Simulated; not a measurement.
# Ge2P3: a trial structure relaxed, part 2 of 3

Where does Ge2P3 go from the start given, Ga3Ni2 type (P-3m1, No. 164)?

DFT PBE, scalar-relativistic, plane waves, PAW. Earlier steps stand in the parts before.

## 3. Coarse relaxation

Input file input.yaml:

```yaml
crystal:
  lattice:
    - [4.3098991402, 0.0, 0.0]
    - [-2.1549495701, 3.7324821431, 0.0]
    - [0.0, 0.0, 5.2038057524]
  atoms:
    - { symbol: Ge, position: [0.3333333333, 0.6666666667, 0.138] }
    - { symbol: Ge, position: [0.6666666667, 0.3333333333, 0.862] }
    - { symbol: P, position: [0.0, 0.0, 0.0] }
    - { symbol: P, position: [0.3333333333, 0.6666666667, 0.625] }
    - { symbol: P, position: [0.6666666667, 0.3333333333, 0.375] }
basis:
  ecutwfc: 420
kpoints:
  mp_grid: { grid: [6, 6, 4] }
hamiltonian:
  xc: pbe
scf:
  occupations: { method: gaussian, width: 0.1 }
  lower_state_search: "off"
output:
  forces: true
  stress: true
  eigenvalues: true
relax:
  adjacent_minimum: "off"
  f_tol: 0.04
  max_steps: 70
  cell: { stress_tol: 0.4 }
```

Launch:

```console
$ dft run input.yaml --threads 1 --pin off --max-ram 2560MiB --backend cpu --events-out ev --progress --plain --runs-dir out
```

The log of the run:

```text
Warning: RAYON_NUM_THREADS=1 ignored (pool sized by the plan → 1); use --threads N
Engine: dft, aarch64-unknown-linux-gnu
Pseudopotentials: kind: paw
Pseudopotential: Ge, paw, valence charge 14, recommended cutoff 420 eV (normal), Ge.paw
Pseudopotential: P, paw, valence charge 5, recommended cutoff 420 eV (normal), P.paw
Functional definition: PBE
  parameter kappa = 0.804
  parameter beta = 0.06672455060314922
  exchange = pbe_x(kappa = kappa, mu = beta*pi^2/3)
  correlation = pbe_c(beta = beta)
Crystal: 5 atoms, lattice volume = 83.712 Å³
Basis set: ecut = 420 eV, 1607 PW (Γ), exchange–correlation on 60×60×72 points (8 copies of the dense FFT grid, shifted against one another)
Bands: 27, of which v1, the nominal top of the filled ones, is band 22 counted from 1 (21 counted from 0)
Symmetry: 12 space group operations
Space group: P-3m1 (ITA 164), of the structure as read, at distance tolerance 4.4e-5 Å
k-points: 24 of 144
Non-local potential: Ge, projectors of the file, l = 0: 2, l = 1: 2, l = 2: 3, l = 3: 1
Non-local potential: P, projectors of the file, l = 0: 2, l = 1: 2, l = 2: 2
PAW form: soft (Blöchl's): semilocal exchange-correlation on the pseudo side does not see the compensation charge
PAW one-centre angular grid: Ge, 590 points (default); XC on 64 Gauss nodes
PAW one-centre angular grid: P, 110 points (default); XC on 64 Gauss nodes
Initial density: superposition of atomic densities (neutral atoms: chi_scale 0, normalization atom), corrected by the library's trained network
Initial wavefunctions: pseudopotential atomic-orbital guess
Functional: x = pbe(κ = 0.804, μ = 0.2195149727645171), c = pbe(β = 0.06672455060314922)
SCF iter   1: F=—  HF=-10853.662453 eV  |F-HF|=—  |Δ(HF+E_count)|=         —  Δρ=3.22e-3  dr2=2.10e-2  ethr=1.77e-3  ⟨swp⟩=6.4  Hψ=3043  notcnv=0
preconditioner: auto → Resta (q_TF=auto, 2.442 Å⁻¹)  ε∞=3.4  [insulator: Δε(μ)=0.189 eV  Ē_g=17.063 eV  σ=0.100 eV  W_gap=0.81  n_scr=22 (ndim 8)  ℏωp=26.6 eV  f_vac=0.007  D(μ)=1.16/eV (n_scr^D=2)  ε∞_Penn≈3.4]
SCF iter   2: F=—  HF=-10853.658891 eV  |F-HF|=—  |Δ(HF+E_count)|=   3.56e-3  Δρ=1.71e-3  dr2=4.34e-3  ethr=4.88e-5  ⟨swp⟩=2.2  Hψ=1278  notcnv=0  defer=1
SCF iter   3: F=—  HF=-10853.658674 eV  |F-HF|=—  |Δ(HF+E_count)|=   2.17e-4  Δρ=5.67e-4  dr2=1.90e-4  ethr=1.01e-5  ⟨swp⟩=2.0  Hψ=1139  notcnv=0  defer=1
SCF iter   4: F=—  HF=-10853.658474 eV  |F-HF|=—  |Δ(HF+E_count)|=   2.00e-4  Δρ=2.06e-4  dr2=2.52e-5  ethr=4.42e-7  ⟨swp⟩=2.0  Hψ=1144  notcnv=0  defer=1
SCF iter   5: F=—  HF=-10853.658500 eV  |F-HF|=—  |Δ(HF+E_count)|=   2.63e-5  Δρ=5.20e-5  dr2=1.80e-6  ethr=5.87e-8  ⟨swp⟩=2.0  Hψ=1146  notcnv=0  defer=1
SCF iter   6: F=—  HF=-10853.658501 eV  |F-HF|=—  |Δ(HF+E_count)|=   3.80e-7  Δρ=1.13e-5  dr2=1.66e-7  ethr=4.19e-9  ⟨swp⟩=2.0  Hψ=1146  notcnv=0  defer=1
SCF iter   7: F=-10853.658501 eV  HF=-10853.658501 eV  |F-HF|=3.31e-9  |Δ(HF+E_count)|=   2.84e-7  Δρ=1.68e-6  dr2=3.74e-9  ethr=2.33e-10  ⟨swp⟩=7.8  Hψ=2664  notcnv=0
SCF 1 converged in 7 iterations: F = -10853.658501 eV  dr2 = 3.74e-9
relax step   1: F+E_penalty+E_count = -10853.65850101 eV  Δ(F+E_penalty+E_count) = +0.000e0 eV  max|allowed force component| = 1.384e0 eV/Å  Δτ_max = 0.0000 Å  P = +8.620 GPa  Ω = 83.712 Å³  (7 SCF iters, dr2 threshold 1.00e-7 eV, accepted)
Crystal: 5 atoms, lattice volume = 91.190 Å³
Basis set: ecut = 420 eV, 1825 PW (Γ), exchange–correlation on 60×60×72 points (8 copies of the dense FFT grid, shifted against one another)
Initial density: handed on by an earlier stage of this run
Initial wavefunctions: those handed on with the density
iter 1 solved again at ethr=1.21e-4 eV; its pass at ethr=3.10e-3 eV (dr2=5.22e-2 eV) is discarded
SCF iter   1: F=—  HF=-10854.196727 eV  |F-HF|=—  |Δ(HF+E_count)|=         —  Δρ=5.79e-3  dr2=5.19e-2  ethr=1.21e-4  ⟨swp⟩=1.8  Hψ=3769  notcnv=0
preconditioner: auto → LDOS  [insulator: Δε(μ)=0.123 eV  Ē_g=16.799 eV  σ=0.100 eV  W_gap=0.61  n_scr=22 (ndim 8)  ℏωp=25.5 eV  f_vac=0.011  D(μ)=1.47/eV (n_scr^D=8)  ε∞_Penn≈3.3  β→1.0]
SCF iter   2: F=—  HF=-10854.193127 eV  |F-HF|=—  |Δ(HF+E_count)|=   3.60e-3  Δρ=2.67e-3  dr2=2.16e-2  ethr=1.21e-4  ⟨swp⟩=2.2  Hψ=1003  notcnv=0
preconditioner: auto → Resta (q_TF=auto, 2.407 Å⁻¹)  ε∞=3.3  [insulator: Δε(μ)=0.132 eV  Ē_g=16.808 eV  σ=0.100 eV  W_gap=0.63  n_scr=22 (ndim 8)  ℏωp=25.5 eV  f_vac=0.009  D(μ)=1.39/eV (n_scr^D=8)  ε∞_Penn≈3.3  β→0.5]
SCF iter   3: F=—  HF=-10854.188159 eV  |F-HF|=—  |Δ(HF+E_count)|=   4.97e-3  Δρ=9.97e-4  dr2=5.78e-4  ethr=5.02e-5  ⟨swp⟩=2.0  Hψ=850  notcnv=0
SCF iter   4: F=—  HF=-10854.188186 eV  |F-HF|=—  |Δ(HF+E_count)|=   2.72e-5  Δρ=7.74e-5  dr2=3.57e-6  ethr=1.34e-6  ⟨swp⟩=2.8  Hψ=962  notcnv=0
SCF iter   5: F=—  HF=-10854.188126 eV  |F-HF|=—  |Δ(HF+E_count)|=   6.00e-5  Δρ=1.54e-5  dr2=2.33e-7  ethr=8.30e-9  ⟨swp⟩=2.0  Hψ=1166  notcnv=0
SCF iter   6: F=-10854.188126 eV  HF=-10854.188126 eV  |F-HF|=6.12e-8  |Δ(HF+E_count)|=   3.51e-8  Δρ=6.80e-6  dr2=4.62e-8  ethr=5.41e-10  ⟨swp⟩=4.0  Hψ=3035  notcnv=0
SCF 2 converged in 6 iterations: F = -10854.188126 eV  dr2 = 4.62e-8
relax step   2: F+E_penalty+E_count = -10854.18812612 eV  Δ(F+E_penalty+E_count) = -5.296e-1 eV  max|allowed force component| = 7.579e-1 eV/Å  Δτ_max = 0.0884 Å  P = +0.560 GPa  Ω = 91.190 Å³  energy of the carried Pulay correction = -1.479e-3 eV  (6 SCF iters, dr2 threshold 5.00e-7 eV, accepted)
Crystal: 5 atoms, lattice volume = 93.389 Å³
Basis set: ecut = 420 eV, 1837 PW (Γ), exchange–correlation on 60×60×72 points (8 copies of the dense FFT grid, shifted against one another)
iter 1 solved again at ethr=3.67e-5 eV; its pass at ethr=3.10e-3 eV (dr2=1.58e-2 eV) is discarded
SCF iter   1: F=—  HF=-10854.450731 eV  |F-HF|=—  |Δ(HF+E_count)|=         —  Δρ=4.65e-3  dr2=1.59e-2  ethr=3.67e-5  ⟨swp⟩=1.6  Hψ=4194  notcnv=0
preconditioner: auto → Kerker (q_TF=auto, 2.397 Å⁻¹)  [metal: Δε(μ)=0.072 eV  Ē_g=16.823 eV  σ=0.100 eV  W_gap=0.39  n_scr=22 (ndim 8)  ℏωp=25.2 eV  f_vac=0.007  D(μ)=1.92/eV (n_scr^D=8)]
SCF iter   2: F=—  HF=-10854.449206 eV  |F-HF|=—  |Δ(HF+E_count)|=   1.53e-3  Δρ=2.82e-3  dr2=6.49e-3  ethr=3.67e-5  ⟨swp⟩=1.1  Hψ=651  notcnv=0
SCF iter   3: F=—  HF=-10854.448367 eV  |F-HF|=—  |Δ(HF+E_count)|=   8.38e-4  Δρ=3.66e-4  dr2=1.20e-4  ethr=1.51e-5  ⟨swp⟩=2.3  Hψ=868  notcnv=0
SCF iter   4: F=—  HF=-10854.448344 eV  |F-HF|=—  |Δ(HF+E_count)|=   2.31e-5  Δρ=8.44e-5  dr2=7.13e-6  ethr=2.79e-7  ⟨swp⟩=2.0  Hψ=1155  notcnv=0
SCF iter   5: F=—  HF=-10854.448342 eV  |F-HF|=—  |Δ(HF+E_count)|=   1.98e-6  Δρ=4.29e-5  dr2=1.85e-6  ethr=1.66e-8  ⟨swp⟩=2.0  Hψ=1169  notcnv=0
SCF iter   6: F=-10854.448342 eV  HF=-10854.448342 eV  |F-HF|=1.80e-7  |Δ(HF+E_count)|=   5.21e-7  Δρ=1.50e-5  dr2=2.76e-7  ethr=1.16e-9  ⟨swp⟩=7.5  Hψ=3142  notcnv=0
SCF 3 converged in 6 iterations: F = -10854.448342 eV  dr2 = 2.76e-7
relax step   3: F+E_penalty+E_count = -10854.44834162 eV  Δ(F+E_penalty+E_count) = -2.602e-1 eV  max|allowed force component| = 5.296e-1 eV/Å  Δτ_max = 0.0876 Å  P = -0.562 GPa  Ω = 93.389 Å³  energy of the carried Pulay correction = -1.891e-3 eV  (6 SCF iters, dr2 threshold 5.00e-7 eV, accepted)
[... from here on, the SCF cycles and remarks between the steps are left out ...]
relax step   4: F+E_penalty+E_count = -10854.69042209 eV  Δ(F+E_penalty+E_count) = -2.421e-1 eV  max|allowed force component| = 6.191e-1 eV/Å  Δτ_max = 0.1254 Å  P = +1.111 GPa  Ω = 93.797 Å³  energy of the carried Pulay correction = -1.966e-3 eV  (7 SCF iters, dr2 threshold 5.00e-7 eV, accepted)
relax step   5: F+E_penalty+E_count = -10854.96103424 eV  Δ(F+E_penalty+E_count) = -2.706e-1 eV  max|allowed force component| = 9.808e-1 eV/Å  Δτ_max = 0.1683 Å  P = +3.507 GPa  Ω = 94.212 Å³  energy of the carried Pulay correction = -2.042e-3 eV  (7 SCF iters, dr2 threshold 5.00e-7 eV, accepted)
relax step   6: F+E_penalty+E_count = -10855.03549891 eV  Δ(F+E_penalty+E_count) = -7.446e-2 eV  max|allowed force component| = 5.959e-1 eV/Å  Δτ_max = 0.1956 Å  P = +4.124 GPa  Ω = 94.684 Å³  energy of the carried Pulay correction = -2.128e-3 eV  (8 SCF iters, dr2 threshold 5.00e-7 eV, accepted)
relax step   7: F+E_penalty+E_count = -10855.13689167 eV  Δ(F+E_penalty+E_count) = -1.014e-1 eV  max|allowed force component| = 2.308e-1 eV/Å  Δτ_max = 0.0209 Å  P = +1.404 GPa  Ω = 98.095 Å³  energy of the carried Pulay correction = -2.738e-3 eV  (7 SCF iters, dr2 threshold 5.00e-7 eV, accepted)
relax step   8: F+E_penalty+E_count = -10855.16739505 eV  Δ(F+E_penalty+E_count) = -3.050e-2 eV  max|allowed force component| = 2.053e-1 eV/Å  Δτ_max = 0.0690 Å  P = +0.470 GPa  Ω = 100.239 Å³  energy of the carried Pulay correction = -3.110e-3 eV  (7 SCF iters, dr2 threshold 5.00e-7 eV, accepted)
relax step   9: F+E_penalty+E_count = -10855.07297212 eV  Δ(F+E_penalty+E_count) = +9.442e-2 eV  max|allowed force component| = 4.168e-1 eV/Å  Δτ_max = 0.1181 Å  P = -1.799 GPa  Ω = 104.581 Å³  energy of the carried Pulay correction = -3.837e-3 eV  (6 SCF iters, dr2 threshold 5.00e-7 eV, rejected (line search))
relax step  10: F+E_penalty+E_count = -10855.17733672 eV  Δ(F+E_penalty+E_count) = -9.942e-3 eV  max|allowed force component| = 4.943e-2 eV/Å  Δτ_max = 0.0115 Å  P = -0.224 GPa  Ω = 101.358 Å³  energy of the carried Pulay correction = -3.300e-3 eV  (9 SCF iters, accepted)
relax step  11: F+E_penalty+E_count = -10855.17679240 eV  Δ(F+E_penalty+E_count) = +5.443e-4 eV  max|allowed force component| = 1.043e-1 eV/Å  Δτ_max = 0.0245 Å  P = +0.236 GPa  Ω = 101.104 Å³  energy of the carried Pulay correction = -3.257e-3 eV  (7 SCF iters, dr2 threshold 1.53e-7 eV, rejected (line search))
relax step  12: F+E_penalty+E_count = -10855.17856841 eV  Δ(F+E_penalty+E_count) = -1.232e-3 eV  max|allowed force component| = 8.903e-3 eV/Å  Δτ_max = 0.0111 Å  P = -0.059 GPa  Ω = 101.235 Å³  energy of the carried Pulay correction = -3.279e-3 eV  (8 SCF iters, accepted)
relax step  13: F+E_penalty+E_count = -10855.27021905 eV  Δ(F+E_penalty+E_count) = -9.165e-2 eV  max|allowed force component| = 4.855e-3 eV/Å  Δτ_max = 0.0000 Å  P = +1.131 GPa  Ω = 101.235 Å³  stress off target by 2.89e0 GPa  SCF on the basis re-selected at this cell (its energy is not comparable with the rows above)  (7 SCF iters)
relax step  14: F+E_penalty+E_count = -10855.28668116 eV  Δ(F+E_penalty+E_count) = -1.646e-2 eV  max|allowed force component| = 7.634e-3 eV/Å  Δτ_max = 0.0128 Å  P = +1.019 GPa  Ω = 101.841 Å³  energy of the carried Pulay correction = -9.906e-5 eV  (6 SCF iters, dr2 threshold 5.00e-7 eV, accepted)
relax step  15: F+E_penalty+E_count = -10855.30738306 eV  Δ(F+E_penalty+E_count) = -2.070e-2 eV  max|allowed force component| = 3.391e-2 eV/Å  Δτ_max = 0.0143 Å  P = +0.538 GPa  Ω = 103.210 Å³  energy of the carried Pulay correction = -3.487e-4 eV  (6 SCF iters, dr2 threshold 5.00e-7 eV, accepted)
relax step  16: F+E_penalty+E_count = -10855.33644855 eV  Δ(F+E_penalty+E_count) = -2.907e-2 eV  max|allowed force component| = 2.340e-2 eV/Å  Δτ_max = 0.0396 Å  P = +0.382 GPa  Ω = 104.267 Å³  energy of the carried Pulay correction = -5.746e-4 eV  (6 SCF iters, dr2 threshold 5.00e-7 eV, accepted)
relax step  17: F+E_penalty+E_count = -10855.36069116 eV  Δ(F+E_penalty+E_count) = -2.424e-2 eV  max|allowed force component| = 9.167e-2 eV/Å  Δτ_max = 0.0590 Å  P = -0.069 GPa  Ω = 105.493 Å³  energy of the carried Pulay correction = -8.750e-4 eV  (6 SCF iters, dr2 threshold 5.00e-7 eV, accepted)
relax step  18: F+E_penalty+E_count = -10855.36164188 eV  Δ(F+E_penalty+E_count) = -9.507e-4 eV  max|allowed force component| = 1.235e-1 eV/Å  Δτ_max = 0.0042 Å  P = +0.100 GPa  Ω = 105.193 Å³  energy of the carried Pulay correction = -8.038e-4 eV  (6 SCF iters, dr2 threshold 5.00e-7 eV, accepted)
relax step  19: F+E_penalty+E_count = -10855.36420120 eV  Δ(F+E_penalty+E_count) = -2.559e-3 eV  max|allowed force component| = 7.774e-3 eV/Å  Δτ_max = 0.0066 Å  P = +0.065 GPa  Ω = 105.428 Å³  energy of the carried Pulay correction = -8.619e-4 eV  (5 SCF iters, dr2 threshold 5.00e-7 eV, accepted)
Basis set: ecut = 420 eV, 2033 PW (Γ), exchange–correlation on 60×60×96 points (8 copies of the dense FFT grid, shifted against one another)
iter 1 solved again at ethr=3.16e-7 eV; its pass at ethr=3.10e-3 eV (dr2=1.36e-4 eV) is discarded
SCF iter   1: F=—  HF=-10855.345475 eV  |F-HF|=—  |Δ(HF+E_count)|=         —  Δρ=1.55e-3  dr2=7.49e-5  ethr=3.16e-7  ⟨swp⟩=3.9  Hψ=4846  notcnv=0
preconditioner: auto → Resta (q_TF=auto, 2.350 Å⁻¹)  ε∞=5.6  [insulator: Δε(μ)=0.108 eV  Ē_g=8.130 eV  σ=0.100 eV  W_gap=0.51  n_scr=22 (ndim 8)  ℏωp=17.3 eV  f_vac=0.005  D(μ)=1.14/eV (n_scr^D=2)  ε∞_Penn≈5.6]
SCF iter   2: F=—  HF=-10855.362733 eV  |F-HF|=—  |Δ(HF+E_count)|=   1.73e-2  Δρ=7.84e-4  dr2=1.57e-5  ethr=1.74e-7  ⟨swp⟩=2.2  Hψ=935  notcnv=0
preconditioner: auto → Kerker (q_TF=auto, 2.350 Å⁻¹)  [metal: Δε(μ)=0.105 eV  Ē_g=8.129 eV  σ=0.100 eV  W_gap=0.50  n_scr=22 (ndim 8)  ℏωp=17.3 eV  f_vac=0.004  D(μ)=1.14/eV (n_scr^D=2)]
SCF iter   3: F=—  HF=-10855.368334 eV  |F-HF|=—  |Δ(HF+E_count)|=   5.60e-3  Δρ=1.27e-4  dr2=1.33e-6  ethr=3.65e-8  ⟨swp⟩=2.2  Hψ=924  notcnv=0
SCF iter   4: F=—  HF=-10855.368476 eV  |F-HF|=—  |Δ(HF+E_count)|=   1.42e-4  Δρ=1.44e-5  dr2=3.10e-7  ethr=3.09e-9  ⟨swp⟩=2.0  Hψ=1163  notcnv=0
SCF iter   5: F=—  HF=-10855.368477 eV  |F-HF|=—  |Δ(HF+E_count)|=   3.18e-7  Δρ=6.91e-6  dr2=1.06e-7  ethr=7.21e-10  ⟨swp⟩=2.6  Hψ=1122  notcnv=0
SCF iter   6: F=—  HF=-10855.368477 eV  |F-HF|=—  |Δ(HF+E_count)|=   6.64e-8  Δρ=1.86e-6  dr2=8.80e-9  ethr=2.47e-10  ⟨swp⟩=2.2  Hψ=962  notcnv=0
SCF iter   7: F=-10855.368477 eV  HF=-10855.368477 eV  |F-HF|=5.13e-10  |Δ(HF+E_count)|=   7.56e-9  Δρ=6.67e-7  dr2=1.34e-9  ethr=7.44e-12  ⟨swp⟩=7.0  Hψ=2810  notcnv=0
SCF 20 converged in 7 iterations: F = -10855.368477 eV  dr2 = 1.34e-9
relax step  20: F+E_penalty+E_count = -10855.36847666 eV  Δ(F+E_penalty+E_count) = -4.275e-3 eV  max|allowed force component| = 8.295e-3 eV/Å  Δτ_max = 0.0000 Å  P = +0.124 GPa  Ω = 105.428 Å³  stress off target by 2.52e-1 GPa  SCF on the basis re-selected at this cell (its energy is not comparable with the rows above)  (7 SCF iters)
basis re-selected at this cell: Δ(F+E_penalty+E_count) = -4.275e-3 eV, ΔP = +0.059 GPa vs the last step (what re-selecting the basis moved, of the pressure what is left beyond the Pulay correction that the steps carried, after the strain that the cell walked since its last selection, with what the two solves' SCF thresholds leave and, on support functions, any second-order correction that the steps lacked; it is no measure of the basis error at this ecutwfc). The dense FFT grid was sized anew with the basis: this SCF ran on 30×30×48 points, the steps before it on 30×30×45, so part of this shift can come from that change (see relax.cell in the input reference). This SCF's stress stands 2.52e-1 GPa from its target on what of the cell is left free (relax.cell.stress_tol is 4.00e-1 GPa) and its largest allowed force component is 8.29e-3 eV/Å (relax.f_tol is 4.00e-2 eV/Å): within both
SCF converged after 7 iterations
Free energy (F): -10855.368477 eV
Harris-Foulkes:  -10855.368477 eV  (|F-HF|=5.13e-10)
Internal energy: -10855.362766 eV  (E = F + TS)
E sigma→0 (E₀):  -10855.365621 eV
Entropy (-TS):   -0.005711 eV (-1.142 meV/atom)
Fermi energy:    7.604387 eV
--- Per-component energies (eV) ---
  E_band       = -304.105180
  E_kinetic    = 425.821901
  E_local      = -5646.758236  (includes V_loc(G=0)·N_el)
  E_nonlocal   = 932.712291
  E_hartree    = 2463.623408
  E_xc         = -332.694563
  E_vxc        = -307.448156  (∫ρ·V_xc dr)
  E_paw        = -5740.772010  (= ΣΔE_a)
  E_vpaw       = -635.679836  (= ΣTr[D̂ρ^β])
  E_aug_tail   = 0.000637  (compensation charges beyond the density's cutoff)
  E_ewald      = -2957.296196
  E_smearing   = -0.005711  (= −TS)
  E_closure    = -0.000000  (closes the sum)
  Σ components = -10855.368477   (vs F -10855.368477, Δ=0.00e0)
--- Forces (eV/Å), atoms counted from 1 ---
  atom   1  Ge     0.00000000    -0.00000000    -0.00610495
  atom   2  Ge    -0.00000000     0.00000000     0.00610495
  atom   3  P      0.00000000     0.00000000     0.00000000
  atom   4  P     -0.00000000     0.00000000    -0.00829490
  atom   5  P      0.00000000    -0.00000000     0.00829490
  max |Σ_I F_I| component: 2.78e-16 eV/Å
--- Stress (GPa, compression-positive) ---
        0.060620       0.000000       0.000000
        0.000000       0.060620      -0.000000
        0.000000      -0.000000       0.252121
  P = ⅓ Tr σ = 0.1245 GPa (1.245 kbar)
--- Band table (eV; the first three rows and the last of 24) ---
  k-point 0: bands = ["-17.2239", "-17.2239", "-17.2193", "-17.2193", "-17.1958", "-17.1935", "-17.1935", "-17.1819", "-17.1689", "-17.1689", "-6.3391", "-4.7678", "-1.4708", "2.2860", "3.1076", "3.5546", "3.5546", "4.9144", "5.0149", "5.0149", "6.9864", "7.5853", "7.5853", "8.1637", "8.4219", "8.4219", "10.0626"]
  k-point 1: bands = ["-17.2239", "-17.2239", "-17.2193", "-17.2193", "-17.1962", "-17.1934", "-17.1934", "-17.1815", "-17.1690", "-17.1690", "-6.2284", "-5.0489", "-0.8908", "1.7765", "2.8104", "3.5609", "3.5609", "5.0029", "5.0626", "5.0626", "7.1107", "7.2946", "7.2946", "8.5112", "8.5112", "8.5161", "10.4185"]
  k-point 2: bands = ["-17.2240", "-17.2240", "-17.2193", "-17.2193", "-17.1966", "-17.1934", "-17.1934", "-17.1811", "-17.1690", "-17.1690", "-6.0600", "-5.3596", "0.4014", "0.4075", "2.7279", "3.5671", "3.5671", "5.0564", "5.1162", "5.1162", "7.0582", "7.0624", "7.0624", "8.5417", "8.5417", "9.1548", "10.8604"]
  k-point 23: bands = ["-17.2250", "-17.2162", "-17.2162", "-17.2098", "-17.2049", "-17.1885", "-17.1885", "-17.1832", "-17.1832", "-17.1677", "-3.7732", "-3.7732", "-2.9791", "-1.0356", "-1.0356", "1.5692", "4.0860", "4.0860", "4.9657", "5.9307", "5.9307", "8.8314", "8.8606", "8.8606", "10.7937", "10.7937", "12.1912"]
--- Relaxed structure (18 steps of the walk, 16 accepted, 2 SCFs on fresh bases) ---
  F+E_penalty+E_count = -10855.36847666 eV   max|allowed force component| = 8.295e-3 eV/Å   (the final SCF, on the basis selected at the relaxed cell)
  cell:  # Å, volume = 105.4282 Å³
    - [4.183605578149406, -2.030311756736158e-32, -1.3661910886448915e-32]
    - [-2.091802789074703, 3.6231087100916697, -2.5039596420668712e-31]
    - [-1.6495497492539827e-32, -3.5862433437484737e-31, 6.955438748656149]
  atoms:
    - { symbol: Ge, position: [0.33333333333333337, 0.6666666666666667, 0.1511211501080546] }
    - { symbol: Ge, position: [0.6666666666666667, 0.33333333333333337, 0.8488788498919458] }
    - { symbol: P, position: [1.97505748016561e-33, 3.0563910555468336e-33, -2.6668535429889957e-19] }
    - { symbol: P, position: [0.33333333333333337, 0.6666666666666667, 0.5003654060083444] }
    - { symbol: P, position: [0.6666666666666667, 0.33333333333333337, 0.49963459399165566] }
```

Wall time 78 s (1 thread of Arm Neoverse V2, shared host); peak memory 0.38 GiB.

Step by step:

```
step  E - E(step 1) (eV/cell)  largest force component (eV/Å)  pressure (GPa)  volume (Å³)
   1                   0.0000                          1.3842            8.62        83.71
   2                  -0.5296                          0.7579            0.56        91.19
   3                  -0.7898                          0.5296           -0.56        93.39
   4                  -1.0319                          0.6191            1.11        93.80
   5                  -1.3025                          0.9808            3.51        94.21
   6                  -1.3770                          0.5959            4.12        94.68
   7                  -1.4784                          0.2308            1.40        98.09
   8                  -1.5089                          0.2053            0.47       100.24
   9                  -1.4145                          0.4168           -1.80       104.58
  10                  -1.5188                          0.0494           -0.22       101.36
  11                  -1.5183                          0.1043            0.24       101.10
  12                  -1.5201                          0.0089           -0.06       101.23
  13                  -1.6117                          0.0049            1.13       101.23
  14                  -1.6282                          0.0076            1.02       101.84
  15                  -1.6489                          0.0339            0.54       103.21
  16                  -1.6779                          0.0234            0.38       104.27
  17                  -1.7022                          0.0917           -0.07       105.49
  18                  -1.7031                          0.1235            0.10       105.19
  19                  -1.7057                          0.0078            0.07       105.43
  20                  -1.7100                          0.0083            0.12       105.43
```

Step 1 is the start. Steps 13, 20 each repeat the geometry before them on a plane-wave basis chosen anew, so the energy can jump there without any move. Steps 9, 11 were tried and not accepted.

|  | before | after | change |
| --- | --- | --- | --- |
| a (Å) | 4.310 | 4.184 | -2.9 % |
| b (Å) | 4.310 | 4.184 | -2.9 % |
| c (Å) | 5.204 | 6.955 | +33.7 % |
| volume (Å³/atom) | 16.74 | 21.09 | +25.9 % |
| shortest distance (Å) | 2.534 | 2.415 | -4.7 % |
| space group (0.01 Å) | P-3m1 | P-3m1 | same |

The run keeps the 12 symmetry operations of the start, so it could not have lowered the symmetry.

(Continued in part 3 of 3.)
